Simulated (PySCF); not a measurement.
# F2GeH6N2, a solvent cluster as drawn: NMR shifts and interaction energy, part 2 of 4

PySCF 2.14.0. Atoms count from 0, parts from 1. The steps go on from the part before.

### 5 Interaction energy: PBE0-D3(BJ)/def2-SVPD, 400 fs

The job: settings as JSON, then the geometry in Å.

```
{"job": {"kind": "inter", "xc": "PBE0", "basis": "def2-SVPD", "disp": "d3bj"}, "charge": 0, "multiplicity": 1, "parts": [{"atoms": "0-2", "charge": 0, "multiplicity": 1}, {"atoms": "3-6", "charge": 0, "multiplicity": 1}, {"atoms": "7-10", "charge": 0, "multiplicity": 1}]}
F     -1.583855    -0.328163    -0.510334
Ge     0.027694     0.581605     0.009149
F      1.087324    -0.646511    -0.787453
N      0.515632    -1.506551     2.248930
H      0.647243    -1.609312     1.262339
H      1.133789    -2.059655     2.833541
H     -0.421774    -1.872801     2.399318
N     -0.009809     1.353013    -1.899072
H      0.908291     1.075680    -2.277571
H     -0.793410     0.815327    -2.232536
H     -0.130731     2.337873    -2.074139
```

Level: PBE0-D3(BJ)/def2-SVPD interaction energy, counterpoise and uncorrected, gas phase.

The log of the run:

```text
part 1, own basis, geometry of the cluster
coarse grid: 18016 points
cycle   1  E = -2275.7454524624  dE = -6.654e-01  |g| = 8.954e-01  |ddm| = 1.744e+00
cycle   2  E = -2274.8347498531  dE =  9.107e-01  |g| = 2.391e+00  |ddm| = 2.391e+00
cycle   3  E = -2275.8937404856  dE = -1.059e+00  |g| = 2.297e-01  |ddm| = 1.584e+00
cycle   4  E = -2275.8980933330  dE = -4.353e-03  |g| = 1.607e-01  |ddm| = 2.534e-01
cycle   5  E = -2275.9023582794  dE = -4.265e-03  |g| = 3.580e-02  |ddm| = 1.086e-01
cycle   6  E = -2275.9025397819  dE = -1.815e-04  |g| = 6.137e-03  |ddm| = 2.328e-02
cycle   7  E = -2275.9025486850  dE = -8.903e-06  |g| = 4.971e-04  |ddm| = 7.090e-03
final grid: 36248 points
cycle   8  E = -2275.9025917580  dE = -1.334e-07  |g| = 4.156e-04  |ddm| = 1.598e-03
cycle   9  E = -2275.9025917212  dE =  3.674e-08  |g| = 6.397e-04  |ddm| = 8.058e-04
cycle  10  E = -2275.9025917852  dE = -6.390e-08  |g| = 1.060e-04  |ddm| = 4.862e-04
cycle  11  E = -2275.9025917868  dE = -1.621e-09  |g| = 2.330e-05  |ddm| = 7.269e-05
cycle  12  E = -2275.9025917869  dE = -8.640e-11  |g| = 8.911e-06  |ddm| = 2.264e-05
converged SCF energy = -2275.9025917869

part 2, own basis, geometry of the cluster
coarse grid: 2928 points
cycle   1  E = -56.4216791690  dE = -9.207e-02  |g| = 3.485e-01  |ddm| = 1.814e+00
cycle   2  E = -56.4001614191  dE =  2.152e-02  |g| = 4.714e-01  |ddm| = 1.085e+00
cycle   3  E = -56.4496212937  dE = -4.946e-02  |g| = 1.494e-02  |ddm| = 5.288e-01
cycle   4  E = -56.4496695994  dE = -4.831e-05  |g| = 2.221e-03  |ddm| = 1.347e-02
cycle   5  E = -56.4496706179  dE = -1.018e-06  |g| = 3.163e-04  |ddm| = 4.738e-03
final grid: 27112 points
cycle   6  E = -56.4514970002  dE = -4.667e-06  |g| = 5.121e-03  |ddm| = 1.288e-02
cycle   7  E = -56.4514924457  dE =  4.555e-06  |g| = 6.927e-03  |ddm| = 1.216e-02
cycle   8  E = -56.4515027082  dE = -1.026e-05  |g| = 8.494e-05  |ddm| = 7.290e-03
cycle   9  E = -56.4515027100  dE = -1.882e-09  |g| = 2.318e-05  |ddm| = 9.671e-05
cycle  10  E = -56.4515027102  dE = -1.539e-10  |g| = 1.753e-06  |ddm| = 3.974e-05
converged SCF energy = -56.4515027102

part 3, own basis, geometry of the cluster
coarse grid: 2928 points
cycle   1  E = -56.4222673766  dE = -1.038e-01  |g| = 3.467e-01  |ddm| = 1.800e+00
cycle   2  E = -56.4007330756  dE =  2.153e-02  |g| = 4.698e-01  |ddm| = 1.045e+00
cycle   3  E = -56.4498066417  dE = -4.907e-02  |g| = 1.414e-02  |ddm| = 5.089e-01
cycle   4  E = -56.4498501229  dE = -4.348e-05  |g| = 2.347e-03  |ddm| = 1.378e-02
cycle   5  E = -56.4498512691  dE = -1.146e-06  |g| = 3.275e-04  |ddm| = 5.130e-03
final grid: 27112 points
cycle   6  E = -56.4516529239  dE = -4.643e-06  |g| = 5.269e-03  |ddm| = 1.384e-02
cycle   7  E = -56.4516480039  dE =  4.920e-06  |g| = 7.162e-03  |ddm| = 1.246e-02
cycle   8  E = -56.4516589808  dE = -1.098e-05  |g| = 7.582e-05  |ddm| = 7.260e-03
cycle   9  E = -56.4516589822  dE = -1.448e-09  |g| = 2.265e-05  |ddm| = 1.253e-04
cycle  10  E = -56.4516589824  dE = -1.403e-10  |g| = 1.661e-06  |ddm| = 2.493e-05
converged SCF energy = -56.4516589824

part 1, own basis, relaxed alone: E = -2275.9120038282 (as before)

part 2, own basis, relaxed alone: E = -56.4532890317 (as before)

part 3, own basis, relaxed alone: E = -56.4532890317 (as before)

cluster
final grid: 90464 points
cycle   1  E = -2388.8421583522  dE = -8.536e-02  |g| = 1.565e-01  |ddm| = 3.747e+00
cycle   2  E = -2388.8420860407  dE =  7.231e-05  |g| = 1.778e-01  |ddm| = 5.262e-01
cycle   3  E = -2388.8491898855  dE = -7.104e-03  |g| = 2.676e-02  |ddm| = 1.989e-01
cycle   4  E = -2388.8493357719  dE = -1.459e-04  |g| = 4.881e-03  |ddm| = 3.455e-02
cycle   5  E = -2388.8493387880  dE = -3.016e-06  |g| = 4.439e-03  |ddm| = 1.219e-02
cycle   6  E = -2388.8493420467  dE = -3.259e-06  |g| = 7.967e-04  |ddm| = 3.732e-03
cycle   7  E = -2388.8493421588  dE = -1.121e-07  |g| = 2.567e-04  |ddm| = 8.648e-04
cycle   8  E = -2388.8493421697  dE = -1.098e-08  |g| = 5.677e-05  |ddm| = 3.588e-04
cycle   9  E = -2388.8493421704  dE = -6.257e-10  |g| = 2.548e-05  |ddm| = 8.708e-05
converged SCF energy = -2388.8493421704

part 1 in the basis of the cluster
final grid: 90464 points
cycle   1  E = -2275.9044740483  dE = -1.887e-03  |g| = 2.791e-03  |ddm| = 1.107e+00
cycle   2  E = -2275.9044762510  dE = -2.203e-06  |g| = 1.961e-03  |ddm| = 4.733e-02
cycle   3  E = -2275.9044765222  dE = -2.711e-07  |g| = 1.588e-03  |ddm| = 4.085e-03
cycle   4  E = -2275.9044769480  dE = -4.258e-07  |g| = 1.701e-04  |ddm| = 1.529e-03
cycle   5  E = -2275.9044769517  dE = -3.756e-09  |g| = 9.391e-05  |ddm| = 2.502e-04
cycle   6  E = -2275.9044769531  dE = -1.391e-09  |g| = 1.876e-05  |ddm| = 7.438e-05
cycle   7  E = -2275.9044769532  dE = -5.184e-11  |g| = 4.041e-06  |ddm| = 1.705e-05
converged SCF energy = -2275.9044769532

part 2 in the basis of the cluster
final grid: 90464 points
cycle   1  E = -56.4524356229  dE = -9.331e-04  |g| = 2.941e-03  |ddm| = 1.334e+00
cycle   2  E = -56.4524416157  dE = -5.993e-06  |g| = 1.379e-03  |ddm| = 1.094e-01
cycle   3  E = -56.4524418220  dE = -2.063e-07  |g| = 1.139e-03  |ddm| = 9.887e-03
cycle   4  E = -56.4524421043  dE = -2.823e-07  |g| = 1.620e-05  |ddm| = 3.209e-03
cycle   5  E = -56.4524421044  dE = -1.390e-10  |g| = 7.154e-06  |ddm| = 1.458e-04
converged SCF energy = -56.4524421044

part 3 in the basis of the cluster
final grid: 90464 points
cycle   1  E = -56.4535807588  dE = -1.920e-03  |g| = 4.958e-03  |ddm| = 2.509e+00
cycle   2  E = -56.4535926687  dE = -1.191e-05  |g| = 3.080e-03  |ddm| = 3.050e-01
cycle   3  E = -56.4535941999  dE = -1.531e-06  |g| = 1.776e-03  |ddm| = 2.482e-02
cycle   4  E = -56.4535948896  dE = -6.897e-07  |g| = 1.916e-05  |ddm| = 1.052e-02
cycle   5  E = -56.4535948899  dE = -3.106e-10  |g| = 6.833e-06  |ddm| = 3.041e-04
converged SCF energy = -56.4535948899

Interaction energy (kcal/mol)
  counterpoise      -26.693
  uncorrected       -29.682
  dispersion part    -2.328
  deformation         8.054
  binding           -18.639

Decomposition of the uncorrected value (kcal/mol)
  electrostatic     -99.971
  Pauli             130.687
  orbital           -58.070
  dispersion         -2.328

Charge of each part in the cluster: -0.198 -0.000 0.198
```

Wall time 27 s (1 thread of Intel Xeon Platinum 8488C, shared host); peak memory 0.58 GiB.

Counterpoise interaction energy: -26.69 kcal/mol.

At this geometry Ge1 and N7 of different parts are bonded (2.06 Å), so this energy is that of a chemical bond rather than of a weak contact.

### 6 NMR shieldings: 550 fs

The job: settings as JSON, then the geometry in Å.

```
{"job": {"kind": "nmr", "xc": "PBE0", "basis": "pcSseg-1", "pop": false}, "charge": 0, "multiplicity": 1, "parts": [{"atoms": "0-2", "charge": 0, "multiplicity": 1}, {"atoms": "3-6", "charge": 0, "multiplicity": 1}, {"atoms": "7-10", "charge": 0, "multiplicity": 1}]}
F     -1.668326    -0.414879    -0.125169
Ge    -0.130993     0.430385    -0.006818
F      0.709365    -1.082104    -0.709588
N      0.365174    -2.055101     1.617937
H      1.051129    -1.366935     1.423515
H      0.564603    -2.360231     2.571714
H      0.456223    -2.805531     0.980365
N     -0.408577     1.049862    -2.022970
H      0.492357     0.710233    -2.415028
H     -1.083918     0.430376    -2.417605
H     -0.628278     1.951477    -2.362344
```

Method: GIAO PBE0/pcSseg-1 NMR shielding, non-relativistic, gas phase.

The log of the run:

```text
coarse grid: 43088 points
cycle   1  E = -2388.8597502018  dE = -6.014e-01  |g| = 1.253e+00  |ddm| = 2.642e+00
cycle   2  E = -2388.4509718733  dE =  4.088e-01  |g| = 2.018e+00  |ddm| = 1.866e+00
cycle   3  E = -2389.0540088639  dE = -6.030e-01  |g| = 2.528e-01  |ddm| = 1.271e+00
cycle   4  E = -2389.0627002420  dE = -8.691e-03  |g| = 8.889e-02  |ddm| = 1.704e-01
cycle   5  E = -2389.0638437096  dE = -1.143e-03  |g| = 2.037e-02  |ddm| = 6.083e-02
cycle   6  E = -2389.0639173660  dE = -7.366e-05  |g| = 6.706e-03  |ddm| = 1.529e-02
cycle   7  E = -2389.0639233129  dE = -5.947e-06  |g| = 1.879e-03  |ddm| = 5.046e-03
final grid: 90464 points
cycle   8  E = -2389.0638873225  dE =  6.794e-07  |g| = 3.005e-03  |ddm| = 2.824e-03
cycle   9  E = -2389.0638849777  dE =  2.345e-06  |g| = 4.942e-03  |ddm| = 4.228e-03
cycle  10  E = -2389.0638887330  dE = -3.755e-06  |g| = 2.282e-04  |ddm| = 2.613e-03
cycle  11  E = -2389.0638887426  dE = -9.547e-09  |g| = 3.231e-05  |ddm| = 1.519e-04
cycle  12  E = -2389.0638887428  dE = -1.855e-10  |g| = 7.676e-06  |ddm| = 2.207e-05
converged SCF energy = -2389.0638887428

GIAO shielding tensors (ppm)
atom      isotropic    diamagn.    paramagn.     s11        s22        s33       span
  0 F      239.878     480.904    -241.026    141.730    215.417    362.486    220.756
  1 Ge    1485.755    2754.463   -1268.708   1231.299   1363.093   1862.872    631.573
  2 F      239.142     481.735    -242.593    123.503    236.964    356.959    233.456
  3 N      248.331     313.444     -65.114    205.560    253.308    286.124     80.564
  4 H       31.958      33.175      -1.217     24.626     30.631     40.617     15.991
  5 H       31.472      29.128       2.344     25.065     25.923     43.429     18.364
  6 H       31.525      32.145      -0.620     24.775     29.441     40.361     15.586
  7 N      209.522     319.251    -109.729    187.332    205.666    235.568     48.236
  8 H       28.820      29.318      -0.498     22.594     27.463     36.404     13.809
  9 H       29.865      31.136      -1.271     24.399     27.533     37.662     13.262
 10 H       30.162      30.216      -0.054     24.624     24.826     41.036     16.412
```

Run time: 12 s. Hardware: 1 thread of Intel Xeon Platinum 8488C, shared host; peak memory 0.88 GiB.

In short: σ F2 239.1, F0 239.9, Ge1 1486, N7 209.5, H8 28.82, H9 29.86 ppm.

### 7 Counterpoise and decomposition: PBE0-D3(BJ)/def2-SVPD, 550 fs

The job: settings as JSON, then the geometry in Å.

```
{"job": {"kind": "inter", "xc": "PBE0", "basis": "def2-SVPD", "disp": "d3bj"}, "charge": 0, "multiplicity": 1, "parts": [{"atoms": "0-2", "charge": 0, "multiplicity": 1}, {"atoms": "3-6", "charge": 0, "multiplicity": 1}, {"atoms": "7-10", "charge": 0, "multiplicity": 1}]}
F     -1.668326    -0.414879    -0.125169
Ge    -0.130993     0.430385    -0.006818
F      0.709365    -1.082104    -0.709588
N      0.365174    -2.055101     1.617937
H      1.051129    -1.366935     1.423515
H      0.564603    -2.360231     2.571714
H      0.456223    -2.805531     0.980365
N     -0.408577     1.049862    -2.022970
H      0.492357     0.710233    -2.415028
H     -1.083918     0.430376    -2.417605
H     -0.628278     1.951477    -2.362344
```

With the program's defaults for keys left out, this is: PBE0-D3(BJ)/def2-SVPD interaction energy, counterpoise and uncorrected, gas phase.

The log of the run:

```text
part 1, own basis, geometry of the cluster
coarse grid: 18016 points
cycle   1  E = -2275.7613215204  dE = -6.105e-01  |g| = 8.735e-01  |ddm| = 1.817e+00
cycle   2  E = -2275.0905644832  dE =  6.708e-01  |g| = 2.120e+00  |ddm| = 2.246e+00
cycle   3  E = -2275.9015552196  dE = -8.110e-01  |g| = 1.788e-01  |ddm| = 1.434e+00
cycle   4  E = -2275.9040472232  dE = -2.492e-03  |g| = 1.239e-01  |ddm| = 2.001e-01
cycle   5  E = -2275.9064954627  dE = -2.448e-03  |g| = 3.158e-02  |ddm| = 8.860e-02
cycle   6  E = -2275.9066381130  dE = -1.427e-04  |g| = 3.989e-03  |ddm| = 2.131e-02
cycle   7  E = -2275.9066418937  dE = -3.781e-06  |g| = 4.165e-04  |ddm| = 4.443e-03
final grid: 36248 points
cycle   8  E = -2275.9065863733  dE = -9.313e-08  |g| = 4.070e-04  |ddm| = 1.305e-03
cycle   9  E = -2275.9065863377  dE =  3.559e-08  |g| = 6.229e-04  |ddm| = 6.982e-04
cycle  10  E = -2275.9065863995  dE = -6.177e-08  |g| = 7.698e-05  |ddm| = 4.501e-04
cycle  11  E = -2275.9065864004  dE = -8.981e-10  |g| = 1.537e-05  |ddm| = 5.228e-05
converged SCF energy = -2275.9065864004

part 2, own basis, geometry of the cluster
coarse grid: 2928 points
cycle   1  E = -56.4208623390  dE = -7.364e-02  |g| = 3.554e-01  |ddm| = 1.842e+00
cycle   2  E = -56.3995407608  dE =  2.132e-02  |g| = 4.759e-01  |ddm| = 1.100e+00
cycle   3  E = -56.4497092073  dE = -5.017e-02  |g| = 1.416e-02  |ddm| = 5.385e-01
cycle   4  E = -56.4497524340  dE = -4.323e-05  |g| = 2.219e-03  |ddm| = 1.313e-02
cycle   5  E = -56.4497534452  dE = -1.011e-06  |g| = 3.201e-04  |ddm| = 4.740e-03
final grid: 27112 points
cycle   6  E = -56.4518654266  dE = -4.305e-06  |g| = 5.010e-03  |ddm| = 1.085e-02
cycle   7  E = -56.4518613505  dE =  4.076e-06  |g| = 6.682e-03  |ddm| = 1.207e-02
cycle   8  E = -56.4518708501  dE = -9.500e-06  |g| = 7.630e-05  |ddm| = 7.077e-03
cycle   9  E = -56.4518708517  dE = -1.596e-09  |g| = 2.219e-05  |ddm| = 9.954e-05
cycle  10  E = -56.4518708519  dE = -1.369e-10  |g| = 1.682e-06  |ddm| = 3.371e-05
converged SCF energy = -56.4518708519

part 3, own basis, geometry of the cluster
coarse grid: 2928 points
cycle   1  E = -56.4209597871  dE = -8.593e-02  |g| = 3.502e-01  |ddm| = 1.816e+00
cycle   2  E = -56.3994074470  dE =  2.155e-02  |g| = 4.730e-01  |ddm| = 1.088e+00
cycle   3  E = -56.4492142228  dE = -4.981e-02  |g| = 1.502e-02  |ddm| = 5.331e-01
cycle   4  E = -56.4492629502  dE = -4.873e-05  |g| = 2.191e-03  |ddm| = 1.320e-02
cycle   5  E = -56.4492639390  dE = -9.888e-07  |g| = 3.100e-04  |ddm| = 4.558e-03
final grid: 27112 points
cycle   6  E = -56.4513949025  dE = -3.759e-06  |g| = 5.263e-03  |ddm| = 1.726e-02
cycle   7  E = -56.4513900879  dE =  4.815e-06  |g| = 7.114e-03  |ddm| = 1.241e-02
cycle   8  E = -56.4514009105  dE = -1.082e-05  |g| = 7.419e-05  |ddm| = 7.549e-03
cycle   9  E = -56.4514009119  dE = -1.333e-09  |g| = 2.056e-05  |ddm| = 8.746e-05
cycle  10  E = -56.4514009120  dE = -1.147e-10  |g| = 1.946e-06  |ddm| = 2.824e-05
converged SCF energy = -56.4514009120

part 1, own basis, relaxed alone: E = -2275.9120038282 (as before)

part 2, own basis, relaxed alone: E = -56.4532890317 (as before)

part 3, own basis, relaxed alone: E = -56.4532890317 (as before)

cluster
final grid: 90464 points
cycle   1  E = -2388.8366362629  dE = -7.457e-02  |g| = 1.447e-01  |ddm| = 3.170e+00
cycle   2  E = -2388.8364037579  dE =  2.325e-04  |g| = 1.673e-01  |ddm| = 4.469e-01
cycle   3  E = -2388.8426459204  dE = -6.242e-03  |g| = 2.316e-02  |ddm| = 1.683e-01
cycle   4  E = -2388.8427530449  dE = -1.071e-04  |g| = 4.010e-03  |ddm| = 2.771e-02
cycle   5  E = -2388.8427561344  dE = -3.089e-06  |g| = 2.690e-03  |ddm| = 9.396e-03
cycle   6  E = -2388.8427573577  dE = -1.223e-06  |g| = 8.288e-04  |ddm| = 2.651e-03
cycle   7  E = -2388.8427574823  dE = -1.246e-07  |g| = 1.389e-04  |ddm| = 7.654e-04
cycle   8  E = -2388.8427574856  dE = -3.301e-09  |g| = 6.077e-05  |ddm| = 1.788e-04
cycle   9  E = -2388.8427574863  dE = -7.058e-10  |g| = 1.511e-05  |ddm| = 7.655e-05
converged SCF energy = -2388.8427574863

part 1 in the basis of the cluster
final grid: 90464 points
cycle   1  E = -2275.9085615239  dE = -1.967e-03  |g| = 2.816e-03  |ddm| = 1.275e+00
cycle   2  E = -2275.9085638136  dE = -2.290e-06  |g| = 1.939e-03  |ddm| = 5.506e-02
cycle   3  E = -2275.9085641107  dE = -2.972e-07  |g| = 1.499e-03  |ddm| = 4.322e-03
cycle   4  E = -2275.9085644849  dE = -3.741e-07  |g| = 1.737e-04  |ddm| = 1.539e-03
cycle   5  E = -2275.9085644890  dE = -4.100e-09  |g| = 9.343e-05  |ddm| = 2.523e-04
cycle   6  E = -2275.9085644904  dE = -1.384e-09  |g| = 1.568e-05  |ddm| = 7.591e-05
cycle   7  E = -2275.9085644904  dE = -2.592e-11  |g| = 3.698e-06  |ddm| = 1.533e-05
converged SCF energy = -2275.9085644904

part 2 in the basis of the cluster
final grid: 90464 points
cycle   1  E = -56.4530996785  dE = -1.229e-03  |g| = 3.361e-03  |ddm| = 8.033e-01
cycle   2  E = -56.4531068567  dE = -7.178e-06  |g| = 1.355e-03  |ddm| = 5.155e-02
cycle   3  E = -56.4531069936  dE = -1.369e-07  |g| = 1.260e-03  |ddm| = 3.749e-03
cycle   4  E = -56.4531073355  dE = -3.419e-07  |g| = 2.218e-05  |ddm| = 1.666e-03
cycle   5  E = -56.4531073357  dE = -2.174e-10  |g| = 8.048e-06  |ddm| = 7.316e-05
converged SCF energy = -56.4531073357

part 3 in the basis of the cluster
final grid: 90464 points
cycle   1  E = -56.4532237820  dE = -1.826e-03  |g| = 4.569e-03  |ddm| = 2.105e+00
cycle   2  E = -56.4532343964  dE = -1.061e-05  |g| = 2.534e-03  |ddm| = 2.104e-01
cycle   3  E = -56.4532352900  dE = -8.935e-07  |g| = 1.701e-03  |ddm| = 1.526e-02
cycle   4  E = -56.4532359182  dE = -6.282e-07  |g| = 1.833e-05  |ddm| = 6.519e-03
cycle   5  E = -56.4532359185  dE = -2.492e-10  |g| = 6.884e-06  |ddm| = 1.716e-04
converged SCF energy = -56.4532359185

Interaction energy (kcal/mol)
  counterpoise      -19.911
  uncorrected       -23.077
  dispersion part    -2.435
  deformation         5.474
  binding           -14.437

Decomposition of the uncorrected value (kcal/mol)
  electrostatic     -82.178
  Pauli             112.170
  orbital           -50.633
  dispersion         -2.435

Charge of each part in the cluster: -0.193 0.002 0.191
```

Run time: 28 s. Hardware: 1 thread of Intel Xeon Platinum 8488C, shared host; peak memory 0.58 GiB.

In short: -19.91 kcal/mol with counterpoise, basis-set superposition error 3.17.

### 8 Shielding tensors: 700 fs

The job: settings as JSON, then the geometry in Å.

```
{"job": {"kind": "nmr", "xc": "PBE0", "basis": "pcSseg-1", "pop": false}, "charge": 0, "multiplicity": 1, "parts": [{"atoms": "0-2", "charge": 0, "multiplicity": 1}, {"atoms": "3-6", "charge": 0, "multiplicity": 1}, {"atoms": "7-10", "charge": 0, "multiplicity": 1}]}
F     -1.479300    -0.538022    -0.019657
Ge     0.301232    -0.050258    -0.156546
F      0.662607    -1.380894    -1.347638
N      0.523515    -2.040207     1.598972
H     -0.189167    -2.381160     0.909275
H      0.799818    -2.848471     2.149720
H      0.059796    -1.419973     2.197836
N     -0.388051     1.230521    -1.727356
H      0.073859     0.925387    -2.550703
H     -1.361451     0.962591    -1.726519
H     -0.259734     2.219556    -1.618574
```

With the program's defaults for keys left out, this is: GIAO PBE0/pcSseg-1 NMR shielding, non-relativistic, gas phase.

The log of the run:

```text
coarse grid: 43088 points
cycle   1  E = -2388.8796844629  dE = -6.604e-01  |g| = 1.236e+00  |ddm| = 2.665e+00
cycle   2  E = -2388.5177397569  dE =  3.619e-01  |g| = 1.942e+00  |ddm| = 1.788e+00
cycle   3  E = -2389.0644237976  dE = -5.467e-01  |g| = 2.334e-01  |ddm| = 1.206e+00
cycle   4  E = -2389.0719081706  dE = -7.484e-03  |g| = 8.174e-02  |ddm| = 1.624e-01
cycle   5  E = -2389.0728693427  dE = -9.612e-04  |g| = 1.625e-02  |ddm| = 5.495e-02
cycle   6  E = -2389.0729242685  dE = -5.493e-05  |g| = 4.216e-03  |ddm| = 1.297e-02
cycle   7  E = -2389.0729265925  dE = -2.324e-06  |g| = 8.897e-04  |ddm| = 3.532e-03
final grid: 90464 points
cycle   8  E = -2389.0728793765  dE = -2.138e-08  |g| = 1.225e-03  |ddm| = 1.543e-03
cycle   9  E = -2389.0728790419  dE =  3.346e-07  |g| = 1.945e-03  |ddm| = 1.768e-03
cycle  10  E = -2389.0728795874  dE = -5.455e-07  |g| = 1.555e-04  |ddm| = 1.050e-03
cycle  11  E = -2389.0728795906  dE = -3.133e-09  |g| = 1.897e-05  |ddm| = 1.164e-04
cycle  12  E = -2389.0728795906  dE = -5.275e-11  |g| = 4.373e-06  |ddm| = 1.402e-05
converged SCF energy = -2389.0728795906

GIAO shielding tensors (ppm)
atom      isotropic    diamagn.    paramagn.     s11        s22        s33       span
  0 F      246.263     480.922    -234.659    141.914    214.104    382.770    240.856
  1 Ge    1514.899    2755.378   -1240.479   1245.584   1452.263   1846.849    601.264
  2 F      249.691     480.531    -230.840    124.806    246.897    377.369    252.562
  3 N      236.156     314.632     -78.476    208.979    242.513    256.977     47.998
  4 H       29.413      29.928      -0.515     22.811     29.333     36.095     13.284
  5 H       30.500      28.424       2.076     24.105     24.798     42.598     18.493
  6 H       32.685      32.810      -0.125     25.880     31.559     40.617     14.737
  7 N      206.237     322.022    -115.785    185.752    199.434    233.524     47.772
  8 H       30.078      31.010      -0.932     24.095     27.687     38.453     14.358
  9 H       29.082      30.867      -1.784     23.079     28.138     36.030     12.951
 10 H       30.008      30.866      -0.858     25.043     25.411     39.569     14.527
```

Wall time 12 s (1 thread of Intel Xeon Platinum 8488C, shared host); peak memory 0.88 GiB.

In short: σ F0 246.3, F2 249.7, Ge1 1515, N7 206.2, H9 29.08, H4 29.41 ppm.

(Part 2 of 4 ends here.)
